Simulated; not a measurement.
# Hf3Cr: structure types compared, part 2 of 3

2 trial structures of Hf3Cr are relaxed, then compared.

DFT PBE, scalar-relativistic, plane waves, PAW. The steps go on from the part before.

### 4 Relaxing cell and atoms (candidate A)

File input.yaml:

```yaml
crystal:
  lattice:
    - [4.8711758354, 0.0, 0.0]
    - [0.0, 4.8711758354, 0.0]
    - [0.0, 0.0, 4.8711758354]
  atoms:
    - { symbol: Hf, position: [0.5, 0.0, 0.0] }
    - { symbol: Hf, position: [0.0, 0.5, 0.0] }
    - { symbol: Hf, position: [0.0, 0.0, 0.5] }
    - { symbol: Cr, position: [0.0, 0.0, 0.0] }
basis:
  ecutwfc: 420
kpoints:
  mp_grid: { grid: [10, 10, 10] }
hamiltonian:
  xc: pbe
scf:
  occupations: { method: gaussian, width: 0.1 }
output:
  forces: true
  stress: true
  eigenvalues: true
relax:
  adjacent_minimum: "off"
  f_tol: 0.01
  max_steps: 80
  cell: { stress_tol: 0.05 }
```

Started as:

```sh
dft run input.yaml --threads 1 --pin off --max-ram 2560MiB --backend cpu --events-out ev --progress --plain --runs-dir out
```

The program printed:

```text
Warning: RAYON_NUM_THREADS=1 ignored (pool sized by the plan → 1); use --threads N
Engine: dft, aarch64-unknown-linux-gnu
Pseudopotentials: kind: paw
Pseudopotential: Hf, paw, valence charge 26, recommended cutoff 420 eV (normal), Hf.paw
Pseudopotential: Cr, paw, valence charge 14, recommended cutoff 420 eV (normal), Cr.paw
Functional definition: PBE
  parameter kappa = 0.804
  parameter beta = 0.06672455060314922
  exchange = pbe_x(kappa = kappa, mu = beta*pi^2/3)
  correlation = pbe_c(beta = beta)
Crystal: 4 atoms, lattice volume = 115.585 Å³
Basis set: ecut = 420 eV, 2301 PW (Γ), exchange–correlation on 72×72×72 points (8 copies of the dense FFT grid, shifted against one another)
Bands: 56, of which v1, the nominal top of the filled ones, is band 46 counted from 1 (45 counted from 0)
Symmetry: 48 space group operations
Space group: Pm-3m (ITA 221), of the structure as read, at distance tolerance 4.9e-5 Å
k-points: 56 of 1000
Non-local potential: Hf, projectors of the file, l = 0: 3, l = 1: 2, l = 2: 2, l = 3: 3
Non-local potential: Cr, projectors of the file, l = 0: 3, l = 1: 2, l = 2: 3, l = 3: 1
PAW form: soft (Blöchl's): semilocal exchange-correlation on the pseudo side does not see the compensation charge
PAW one-centre angular grid: Hf, 590 points (default); XC on 64 Gauss nodes
PAW one-centre angular grid: Cr, 590 points (default); XC on 64 Gauss nodes
Initial density: superposition of atomic densities (neutral atoms: chi_scale 0, normalization atom), corrected by the library's trained network
Initial wavefunctions: pseudopotential atomic-orbital guess
Functional: x = pbe(κ = 0.804, μ = 0.2195149727645171), c = pbe(β = 0.06672455060314922)
SCF iter   1: F=—  HF=-50536.941326 eV  |F-HF|=—  |Δ(HF+E_count)|=         —  Δρ=1.23e-2  dr2=3.08e-1  ethr=1.77e-3  ⟨swp⟩=4.0  Hψ=9419  notcnv=0
preconditioner: auto → LDOS  [metal: Δε(μ)=0.005 eV  Ē_g=16.222 eV  σ=0.100 eV  W_gap=0.03  n_scr=32 (ndim 8)  ℏωp=30.5 eV  f_vac=0.105  D(μ)=6.08/eV (n_scr^D=56)  β→1.0]
SCF iter   2: F=—  HF=-50536.920894 eV  |F-HF|=—  |Δ(HF+E_count)|=   2.04e-2  Δρ=4.42e-3  dr2=2.15e-2  ethr=3.35e-4  ⟨swp⟩=3.0  Hψ=6550  notcnv=0  defer=136
SCF iter   3: F=—  HF=-50536.919218 eV  |F-HF|=—  |Δ(HF+E_count)|=   1.68e-3  Δρ=1.75e-3  dr2=3.48e-3  ethr=2.34e-5  ⟨swp⟩=2.0  Hψ=5493  notcnv=0  defer=136
SCF iter   4: F=—  HF=-50536.914801 eV  |F-HF|=—  |Δ(HF+E_count)|=   4.42e-3  Δρ=4.27e-4  dr2=3.26e-4  ethr=3.78e-6  ⟨swp⟩=2.0  Hψ=5494  notcnv=0  defer=136
SCF iter   5: F=—  HF=-50536.914859 eV  |F-HF|=—  |Δ(HF+E_count)|=   5.75e-5  Δρ=2.59e-4  dr2=1.09e-4  ethr=3.54e-7  ⟨swp⟩=2.0  Hψ=3502  notcnv=0  defer=136
SCF iter   6: F=—  HF=-50536.914858 eV  |F-HF|=—  |Δ(HF+E_count)|=   9.58e-7  Δρ=1.54e-4  dr2=2.64e-5  ethr=1.18e-7  ⟨swp⟩=2.0  Hψ=3421  notcnv=0  defer=136
SCF iter   7: F=—  HF=-50536.914822 eV  |F-HF|=—  |Δ(HF+E_count)|=   3.56e-5  Δρ=2.15e-5  dr2=7.47e-7  ethr=2.87e-8  ⟨swp⟩=2.0  Hψ=3439  notcnv=0  defer=116
SCF iter   8: F=-50536.914822 eV  HF=-50536.914822 eV  |F-HF|=7.10e-8  |Δ(HF+E_count)|=   5.33e-9  Δρ=7.72e-6  dr2=8.52e-8  ethr=1.09e-10  ⟨swp⟩=9.1  Hψ=13434  notcnv=0
SCF 1 converged in 8 iterations: F = -50536.914822 eV  dr2 = 8.52e-8
relax step   1: F+E_penalty+E_count = -50536.91482186 eV  Δ(F+E_penalty+E_count) = +0.000e0 eV  max|allowed force component| = 2.482e-29 eV/Å  Δτ_max = 0.0000 Å  P = +0.371 GPa  Ω = 115.585 Å³  (8 SCF iters, dr2 threshold 1.00e-7 eV, accepted)
Crystal: 4 atoms, lattice volume = 116.381 Å³
Initial density: handed on by an earlier stage of this run
Initial wavefunctions: those handed on with the density
iter 1 solved again at ethr=1.96e-6 eV; its pass at ethr=3.10e-3 eV (dr2=1.80e-3 eV) is discarded
SCF iter   1: F=—  HF=-50536.915425 eV  |F-HF|=—  |Δ(HF+E_count)|=         —  Δρ=8.03e-4  dr2=1.62e-3  ethr=1.96e-6  ⟨swp⟩=2.0  Hψ=13027  notcnv=0
preconditioner: auto → LDOS  [metal: Δε(μ)=0.008 eV  Ē_g=16.109 eV  σ=0.100 eV  W_gap=0.05  n_scr=32 (ndim 8)  ℏωp=30.4 eV  f_vac=0.119  D(μ)=6.45/eV (n_scr^D=80)  β→1.0]
SCF iter   2: F=—  HF=-50536.915295 eV  |F-HF|=—  |Δ(HF+E_count)|=   1.30e-4  Δρ=2.23e-4  dr2=5.58e-5  ethr=1.76e-6  ⟨swp⟩=1.5  Hψ=3188  notcnv=0
SCF iter   3: F=—  HF=-50536.915272 eV  |F-HF|=—  |Δ(HF+E_count)|=   2.33e-5  Δρ=7.41e-5  dr2=1.06e-5  ethr=6.07e-8  ⟨swp⟩=2.0  Hψ=5637  notcnv=0
SCF iter   4: F=—  HF=-50536.915269 eV  |F-HF|=—  |Δ(HF+E_count)|=   2.73e-6  Δρ=5.31e-5  dr2=3.15e-6  ethr=1.15e-8  ⟨swp⟩=2.0  Hψ=5717  notcnv=0
SCF iter   5: F=-50536.915268 eV  HF=-50536.915268 eV  |F-HF|=1.18e-7  |Δ(HF+E_count)|=   1.57e-6  Δρ=1.21e-5  dr2=1.93e-7  ethr=3.74e-10  ⟨swp⟩=3.1  Hψ=13277  notcnv=0
SCF 2 converged in 5 iterations: F = -50536.915268 eV  dr2 = 1.93e-7
relax step   2: F+E_penalty+E_count = -50536.91526754 eV  Δ(F+E_penalty+E_count) = -4.457e-4 eV  max|allowed force component| = 1.078e-29 eV/Å  Δτ_max = 0.0000 Å  P = -0.106 GPa  Ω = 116.381 Å³  energy of the carried Pulay correction = -2.084e-4 eV  (5 SCF iters, dr2 threshold 3.44e-7 eV, accepted)
Crystal: 4 atoms, lattice volume = 116.203 Å³
iter 1 solved again at ethr=1.01e-7 eV; its pass at ethr=3.10e-3 eV (dr2=9.32e-5 eV) is discarded
SCF iter   1: F=—  HF=-50536.915403 eV  |F-HF|=—  |Δ(HF+E_count)|=         —  Δρ=1.88e-4  dr2=8.65e-5  ethr=1.01e-7  ⟨swp⟩=2.1  Hψ=12848  notcnv=0
preconditioner: auto → LDOS  [metal: Δε(μ)=0.018 eV  Ē_g=16.111 eV  σ=0.100 eV  W_gap=0.10  n_scr=32 (ndim 8)  ℏωp=30.4 eV  f_vac=0.117  D(μ)=6.43/eV (n_scr^D=80)  β→1.0]
SCF iter   2: F=—  HF=-50536.915383 eV  |F-HF|=—  |Δ(HF+E_count)|=   2.05e-5  Δρ=5.79e-5  dr2=4.23e-6  ethr=9.40e-8  ⟨swp⟩=1.5  Hψ=3192  notcnv=0
SCF iter   3: F=—  HF=-50536.915373 eV  |F-HF|=—  |Δ(HF+E_count)|=   9.47e-6  Δρ=1.87e-5  dr2=4.48e-7  ethr=4.60e-9  ⟨swp⟩=2.0  Hψ=3600  notcnv=0
SCF iter   4: F=—  HF=-50536.915373 eV  |F-HF|=—  |Δ(HF+E_count)|=   1.04e-7  Δρ=1.98e-5  dr2=5.01e-7  ethr=4.87e-10  ⟨swp⟩=2.0  Hψ=5733  notcnv=0
SCF iter   5: F=—  HF=-50536.915373 eV  |F-HF|=—  |Δ(HF+E_count)|=   3.02e-8  Δρ=7.24e-6  dr2=8.87e-8  ethr=4.87e-10  ⟨swp⟩=2.0  Hψ=3489  notcnv=0
SCF iter   6: F=—  HF=-50536.915373 eV  |F-HF|=—  |Δ(HF+E_count)|=   1.82e-9  Δρ=4.30e-6  dr2=2.91e-8  ethr=3.06e-11  ⟨swp⟩=3.7  Hψ=8982  notcnv=0
SCF iter   7: F=-50536.915373 eV  HF=-50536.915373 eV  |F-HF|=1.91e-9  |Δ(HF+E_count)|=   1.36e-9  Δρ=1.14e-6  dr2=1.98e-9  ethr=3.06e-11  ⟨swp⟩=3.4  Hψ=8676  notcnv=0
SCF 3 converged in 7 iterations: F = -50536.915373 eV  dr2 = 1.98e-9
relax step   3: F+E_penalty+E_count = -50536.91537306 eV  Δ(F+E_penalty+E_count) = -1.055e-4 eV  max|allowed force component| = 9.269e-30 eV/Å  Δτ_max = 0.0000 Å  P = -0.000 GPa  Ω = 116.203 Å³  energy of the carried Pulay correction = -1.619e-4 eV  (7 SCF iters, dr2 threshold 2.81e-8 eV, accepted)
Initial wavefunctions: pseudopotential atomic-orbital guess (no wavefunctions were taken with the density)
iter 1 solved again at ethr=7.37e-8 eV; its pass at ethr=3.10e-3 eV (dr2=6.78e-5 eV) is discarded
SCF iter   1: F=—  HF=-50536.915576 eV  |F-HF|=—  |Δ(HF+E_count)|=         —  Δρ=7.12e-6  dr2=1.08e-8  ethr=7.37e-8  ⟨swp⟩=3.9  Hψ=18616  notcnv=0
eigensolver tolerance schedule: the retry pair's looser diagonalisation over-reported the residual by 6285.94 of it (diagonalisation noise at 0.18 of the residual, at the tolerance the schedule requests for it); recorded, not acted on — ethr = c·dr2/N_el stays at c = 1.0e-1
preconditioner: auto → LDOS  [metal: Δε(μ)=0.016 eV  Ē_g=16.111 eV  σ=0.100 eV  W_gap=0.09  n_scr=32 (ndim 8)  ℏωp=30.4 eV  f_vac=0.117  D(μ)=6.43/eV (n_scr^D=80)  β→1.0]
SCF iter   2: F=—  HF=-50536.915552 eV  |F-HF|=—  |Δ(HF+E_count)|=   2.39e-5  Δρ=8.33e-6  dr2=7.89e-8  ethr=1.17e-11  ⟨swp⟩=3.1  Hψ=8137  notcnv=0
SCF iter   3: F=—  HF=-50536.915552 eV  |F-HF|=—  |Δ(HF+E_count)|=   8.59e-8  Δρ=2.81e-6  dr2=1.69e-8  ethr=1.17e-11  ⟨swp⟩=3.1  Hψ=6772  notcnv=0
SCF iter   4: F=—  HF=-50536.915552 eV  |F-HF|=—  |Δ(HF+E_count)|=   1.49e-9  Δρ=5.75e-7  dr2=7.78e-10  ethr=1.17e-11  ⟨swp⟩=2.0  Hψ=4648  notcnv=0
SCF iter   5: F=—  HF=-50536.915552 eV  |F-HF|=—  |Δ(HF+E_count)|=  7.28e-12  Δρ=9.00e-7  dr2=1.10e-9  ethr=1.00e-12  ⟨swp⟩=2.0  Hψ=5705  notcnv=0
SCF iter   6: F=—  HF=-50536.915552 eV  |F-HF|=—  |Δ(HF+E_count)|=  8.00e-11  Δρ=1.90e-7  dr2=4.42e-11  ethr=1.00e-12  ⟨swp⟩=2.0  Hψ=3459  notcnv=0
SCF iter   7: F=-50536.915552 eV  HF=-50536.915552 eV  |F-HF|=7.28e-12  |Δ(HF+E_count)|=    0.00e0  Δρ=4.27e-8  dr2=2.80e-12  ethr=1.00e-12  ⟨swp⟩=4.0  Hψ=8940  notcnv=0
SCF 4 converged in 7 iterations: F = -50536.915552 eV  dr2 = 2.80e-12
relax step   4: F+E_penalty+E_count = -50536.91555223 eV  Δ(F+E_penalty+E_count) = -1.792e-4 eV  max|allowed force component| = 1.397e-29 eV/Å  Δτ_max = 0.0000 Å  P = -0.001 GPa  Ω = 116.203 Å³  stress off target by 6.01e-4 GPa  SCF on the basis re-selected at this cell (its energy is not comparable with the rows above)  (7 SCF iters)
basis re-selected at this cell: Δ(F+E_penalty+E_count) = -1.792e-4 eV, ΔP = -0.000 GPa vs the last step (what re-selecting the basis moved, of the pressure what is left beyond the Pulay correction that the steps carried, after the strain that the cell walked since its last selection, with what the two solves' SCF thresholds leave and, on support functions, any second-order correction that the steps lacked; it is no measure of the basis error at this ecutwfc). This SCF's stress stands 6.01e-4 GPa from its target on what of the cell is left free (relax.cell.stress_tol is 5.00e-2 GPa) and its largest allowed force component is 1.40e-29 eV/Å (relax.f_tol is 1.00e-2 eV/Å): within both
SCF converged after 7 iterations
Free energy (F): -50536.915552 eV
Harris-Foulkes:  -50536.915552 eV  (|F-HF|=7.28e-12)
Internal energy: -50536.883384 eV  (E = F + TS)
E sigma→0 (E₀):  -50536.899468 eV
Entropy (-TS):   -0.032168 eV (-8.042 meV/atom)
Fermi energy:    12.321497 eV
--- Per-component energies (eV) ---
  E_band       = -744.682401
  E_kinetic    = 1615.538282
  E_local      = -23001.284139  (includes V_loc(G=0)·N_el)
  E_nonlocal   = -3648.142904
  E_hartree    = 10621.313126
  E_xc         = -1035.832963
  E_vxc        = -971.094014  (∫ρ·V_xc dr)
  E_paw        = -21983.233139  (= ΣΔE_a)
  E_vpaw       = 4017.673653  (= ΣTr[D̂ρ^β])
  E_aug_tail   = 0.000377  (compensation charges beyond the density's cutoff)
  E_ewald      = -13105.242023
  E_smearing   = -0.032168  (= −TS)
  E_closure    = -0.000000  (closes the sum)
  Σ components = -50536.915552   (vs F -50536.915552, Δ=0.00e0)
--- Forces (eV/Å), atoms counted from 1 ---
  atom   1  Hf    -0.00000000    -0.00000000     0.00000000
  atom   2  Hf     0.00000000    -0.00000000    -0.00000000
  atom   3  Hf     0.00000000    -0.00000000    -0.00000000
  atom   4  Cr    -0.00000000    -0.00000000    -0.00000000
  max |Σ_I F_I| component: 3.02e-30 eV/Å
--- Stress (GPa, compression-positive) ---
       -0.000601       0.000000       0.000000
        0.000000      -0.000601       0.000000
        0.000000       0.000000      -0.000601
  P = ⅓ Tr σ = -0.0006 GPa (-0.006 kbar)
--- Band table (eV; the first three rows and the last of 56) ---
  k-point 0: bands = ["-58.2854", "-50.0587", "-50.0453", "-50.0453", "-29.7939", "-29.7939", "-29.7939", "-18.8221", "-18.8221", "-18.8221", "-18.7636", "-18.7636", "-18.7636", "-18.4409", "-18.4409", "-18.4409", "-0.1208", "-0.1208", "-0.1208", "-0.1129", "-0.1129", "-0.1129", "-0.0302", "-0.0113", "-0.0113", "-0.0113", "-0.0042", "-0.0042", "0.0413", "0.0413", "0.0413", "0.0527", "0.0527", "0.0527", "0.0648", "0.0648", "0.0648", "6.3610", "9.4408", "9.4408", "9.4408", "10.0819", "10.0819", "10.3939", "11.4417", "11.4417", "14.0903", "14.0903", "14.0903", "14.4805", "14.4805", "14.4805", "16.0818", "16.0818", "16.0818", "16.7602"]
  k-point 1: bands = ["-58.2853", "-50.0585", "-50.0458", "-50.0453", "-29.7939", "-29.7939", "-29.7904", "-18.8206", "-18.8203", "-18.8203", "-18.7645", "-18.7645", "-18.7638", "-18.4527", "-18.4421", "-18.4421", "-0.1208", "-0.1205", "-0.1205", "-0.1131", "-0.1131", "-0.1129", "-0.0297", "-0.0113", "-0.0113", "-0.0113", "-0.0048", "-0.0042", "0.0412", "0.0413", "0.0413", "0.0521", "0.0521", "0.0525", "0.0633", "0.0648", "0.0648", "6.4440", "9.4523", "9.5018", "9.5018", "10.0954", "10.1079", "10.4541", "11.4298", "11.4983", "13.8995", "13.8995", "13.9183", "14.4441", "14.4925", "14.4925", "16.0686", "16.0941", "16.0941", "16.5882"]
  k-point 2: bands = ["-58.2851", "-50.0578", "-50.0471", "-50.0453", "-29.7938", "-29.7938", "-29.7812", "-18.8160", "-18.8152", "-18.8152", "-18.7672", "-18.7672", "-18.7644", "-18.4843", "-18.4454", "-18.4454", "-0.1209", "-0.1199", "-0.1199", "-0.1136", "-0.1136", "-0.1129", "-0.0282", "-0.0113", "-0.0112", "-0.0112", "-0.0066", "-0.0042", "0.0409", "0.0412", "0.0412", "0.0507", "0.0507", "0.0519", "0.0597", "0.0648", "0.0648", "6.6799", "9.4828", "9.6763", "9.6763", "10.0257", "10.1719", "10.6987", "11.4136", "11.6747", "13.4995", "13.4995", "13.5657", "14.3480", "14.4075", "14.4075", "16.0377", "16.0623", "16.1204", "16.1204"]
  k-point 55: bands = ["-58.2831", "-50.0526", "-50.0526", "-50.0526", "-29.7562", "-29.7562", "-29.7562", "-18.8787", "-18.8787", "-18.8787", "-18.7461", "-18.6878", "-18.6878", "-18.6878", "-18.4841", "-18.4841", "-0.1217", "-0.1217", "-0.1217", "-0.1120", "-0.1120", "-0.1120", "-0.0211", "-0.0211", "-0.0150", "-0.0150", "-0.0150", "0.0125", "0.0225", "0.0225", "0.0225", "0.0457", "0.0537", "0.0537", "0.0625", "0.0625", "0.0625", "9.5346", "9.5346", "9.5346", "11.0520", "11.4905", "11.4905", "11.4905", "12.1406", "12.8116", "12.8116", "13.1212", "13.1212", "13.1212", "14.2319", "14.2319", "14.2319", "14.3778", "14.3778", "14.3778"]
--- Relaxed structure (3 steps of the walk, 3 accepted, 1 SCFs on fresh bases) ---
  F+E_penalty+E_count = -50536.91555223 eV   max|allowed force component| = 1.397e-29 eV/Å   (the final SCF, on the basis selected at the relaxed cell)
  cell:  # Å, volume = 116.2030 Å³
    - [4.879842094355038, -1.925929944387236e-34, -3.2098832406453924e-35]
    - [-1.6049416203226964e-34, 4.879842094355038, -3.209883240645393e-35]
    - [-3.2098832406453924e-35, -3.209883240645393e-35, 4.879842094355038]
  atoms:
    - { symbol: Hf, position: [0.5, -2.4720400803642718e-47, -2.8467616927191976e-47] }
    - { symbol: Hf, position: [-1.3259853003238392e-46, 0.5, 1.348476615359265e-47] }
    - { symbol: Hf, position: [-4.869510025316971e-47, 1.2211060130998214e-46, 0.5] }
    - { symbol: Cr, position: [-1.5057805131762202e-46, -1.1237168008777759e-47, 2.2474336017555527e-47] }
```

Run time: 91 s. Hardware: 1 thread of Arm Neoverse V2, shared host; peak memory 0.56 GiB.

The steps of the relaxation:

```csv
step,E - E(step 1) (eV/cell),largest force component (eV/Å),pressure (GPa),volume (Å³)
1,0.0000,0.0000,0.37,115.58
2,-0.0004,0.0000,-0.11,116.38
3,-0.0006,0.0000,0.00,116.20
4,-0.0007,0.0000,0.00,116.20
```

Step 1 is the start. Step 4 repeats the geometry before it on a plane-wave basis chosen anew for that cell, so its energy need not be comparable with the rows above.

|  | before | after | change |
| --- | --- | --- | --- |
| a (Å) | 4.871 | 4.880 | +0.2 % |
| b (Å) | 4.871 | 4.880 | +0.2 % |
| c (Å) | 4.871 | 4.880 | +0.2 % |
| volume (Å³/atom) | 28.90 | 29.05 | +0.5 % |
| shortest distance (Å) | 2.436 | 2.440 | +0.2 % |
| space group (0.01 Å) | Pm-3m | Pm-3m | same |

Forces and stress were held to the start's 48 operations: a distortion of lower symmetry was not tested.

### 5 The same system, input altered

File input.yaml:

```yaml
crystal:
  lattice:
    - [4.8798420944, 0.0, 0.0]
    - [0.0, 4.8798420944, 0.0]
    - [0.0, 0.0, 4.8798420944]
  atoms:
    - { symbol: Hf, position: [0.5, 0.0, 0.0] }
    - { symbol: Hf, position: [0.0, 0.5, 0.0] }
    - { symbol: Hf, position: [0.0, 0.0, 0.5] }
    - { symbol: Cr, position: [0.0, 0.0, 0.0] }
basis:
  ecutwfc: 420
kpoints:
  mp_grid: { grid: [10, 10, 10] }
hamiltonian:
  xc: pbe
scf:
  occupations: { method: gaussian, width: 5.0 }
  max_iter: 100
output:
  forces: true
  eigenvalues: true
  stress: true
```

Started as:

```sh
dft run input.yaml --threads 1 --pin off --max-ram 2560MiB --backend cpu --events-out ev --progress --plain --runs-dir out
```

The program printed (excerpt; [...] marks lines left out):

```text
Warning: RAYON_NUM_THREADS=1 ignored (pool sized by the plan → 1); use --threads N
band count auto-derived: 100 (N_el = 92.0; filled up to band 46; 56 by the electrons, moments and atoms)
[...]
[... 4 set-up lines as earlier in the session ...]
[...]
--- Forces (eV/Å), atoms counted from 1 ---
  atom   1  Hf     0.00000000    -0.00000000     0.00000000
  atom   2  Hf     0.00000000    -0.00000000     0.00000000
  atom   3  Hf     0.00000000     0.00000000    -0.00000000
  atom   4  Cr    -0.00000000    -0.00000000     0.00000000
[...]
--- Stress (GPa, compression-positive) ---
       25.081389       0.000000       0.000000
       -0.000000      25.081389       0.000000
        0.000000       0.000000      25.081389
  P = ⅓ Tr σ = 25.0814 GPa (250.814 kbar)
--- Band table (eV; the first three rows and the last of 56) ---
[...]
```

Wall time 46 s (1 thread of Arm Neoverse V2, shared host); peak memory 0.71 GiB.

### 6 Checking the result

The program finished normally. It gives a pressure of 25 GPa, far from the sound run.

In the input, scf.occupations.width is 5.0. A smearing of this width stands for electrons at many thousands of kelvin; it empties bonding states and fills antibonding ones.

The way back: set scf.occupations.width to 0.1.

| run | ending | energy change | pressure (GPa) | gap (eV) | force (eV/Å) | cycles | time |
| --- | --- | --- | --- | --- | --- | --- | --- |
| step 4 | converged | 0 | 0.0 | 0.00 | 0.00 | - | 91 s |
| altered | converged | -936.7 meV/atom (σ→0) | 25.1 | 0.00 | 0.00 | 9 | 46 s |

Changing the smearing moves the energy by -936.7 meV/atom (σ→0 values), and the pressure goes from 0.0 to 25.1 GPa.

### 7 Candidate B: BiF3 (D0_3) type (Fm-3m, No. 225)

It takes space group Fm-3m (No. 225, cubic). Conventional cell: a = 6.853 Å, b = 6.853 Å, c = 6.853 Å, α = 90.00°, β = 90.00°, γ = 90.00°. Hf (site symmetry m-3m) is surrounded by 8 Hf at 2.97 Å. Around Hf (site symmetry -43m) lie 4 Hf at 2.97 Å and 4 Cr at 2.97 Å. Cr (site symmetry m-3m) has 8 Hf at 2.97 Å as nearest neighbours.

```
Hf Cr
1.0
     0.00000    3.42629    3.42629
     3.42629    0.00000    3.42629
     3.42629    3.42629    0.00000
Hf Cr
3 1
Cartesian
  3.4263 3.4263 3.4263
  1.7131 1.7131 1.7131
  5.1394 5.1394 5.1394
  0.0000 0.0000 0.0000
```

### 8 Quick check of gap, pressure and forces (candidate B)

File input.yaml:

```yaml
crystal:
  lattice:
    - [0.0, 3.4262879125, 3.4262879125]
    - [3.4262879125, 0.0, 3.4262879125]
    - [3.4262879125, 3.4262879125, 0.0]
  atoms:
    - { symbol: Hf, position: [0.5, 0.5, 0.5] }
    - { symbol: Hf, position: [0.25, 0.25, 0.25] }
    - { symbol: Hf, position: [0.75, 0.75, 0.75] }
    - { symbol: Cr, position: [0.0, 0.0, 0.0], spin: 3.0 }
basis:
  ecutwfc: 420
kpoints:
  mp_grid: { grid: [4, 4, 4] }
hamiltonian:
  xc: pbe
scf:
  occupations: { method: gaussian, width: 0.1 }
  lower_state_search: "off"
output:
  forces: true
  stress: true
  eigenvalues: true
  populations: true
magnetization:
  spin_polarized: true
```

Started as:

```sh
dft run input.yaml --threads 1 --pin off --max-ram 2560MiB --backend cpu --events-out ev --progress --plain --runs-dir out
```

The program printed (excerpt; [...] marks lines left out):

```text
[...]
SCF converged after 23 iterations
an eigenvalue changed by more than its tolerance at an iteration that met the thresholds in force, so the SCF went on 1 time: the last check found none over its tolerance
Magnetization: 2.0216 μB (47.0108 up, 44.9892 down)
Absolute magnetization: 3.7091 μB (∫|ρ↑−ρ↓|, with the PAW one-centre terms)
[...]
       -1.491747      -0.000000      -0.000000
       -0.000000      -1.491747      -0.000000
        0.000000      -0.000000      -1.491747
  P = ⅓ Tr σ = -1.4917 GPa (-14.917 kbar)
--- Band table (eV; the first three rows and the last of 16) ---
[...]
--- Löwdin populations: 4 sites ---
  site symbol       q [e]    m [muB]
     0     Hf     26.1007    -0.4084
     1     Hf     25.9674    -0.1982
     2     Hf     25.9674    -0.1982
     3     Cr     13.6502     2.7759
  spilling = 0.003416 (of n_electrons = 92.000000)
```

It took 15 s on 1 thread of Arm Neoverse V2, shared host; peak memory 0.4 GiB.

Per atom:

| atom | moment in the atom's sphere (μB) | Löwdin electrons |
| --- | --- | --- |
| Hf1 | -0.28 | 26.10 |
| Hf2 | -0.12 | 25.97 |
| Hf3 | -0.12 | 25.97 |
| Cr4 | 2.57 | 13.65 |

The Löwdin counts miss 0.31 of the 92 electrons, which the atomic orbitals do not span, so they are no charges.

The probe gives pressure -1.5 GPa, largest force 0.00 eV/Å, gap on this mesh none (metal). By this gap the next run takes a mesh of 12×12×12.

(Continued in part 3 of 3.)
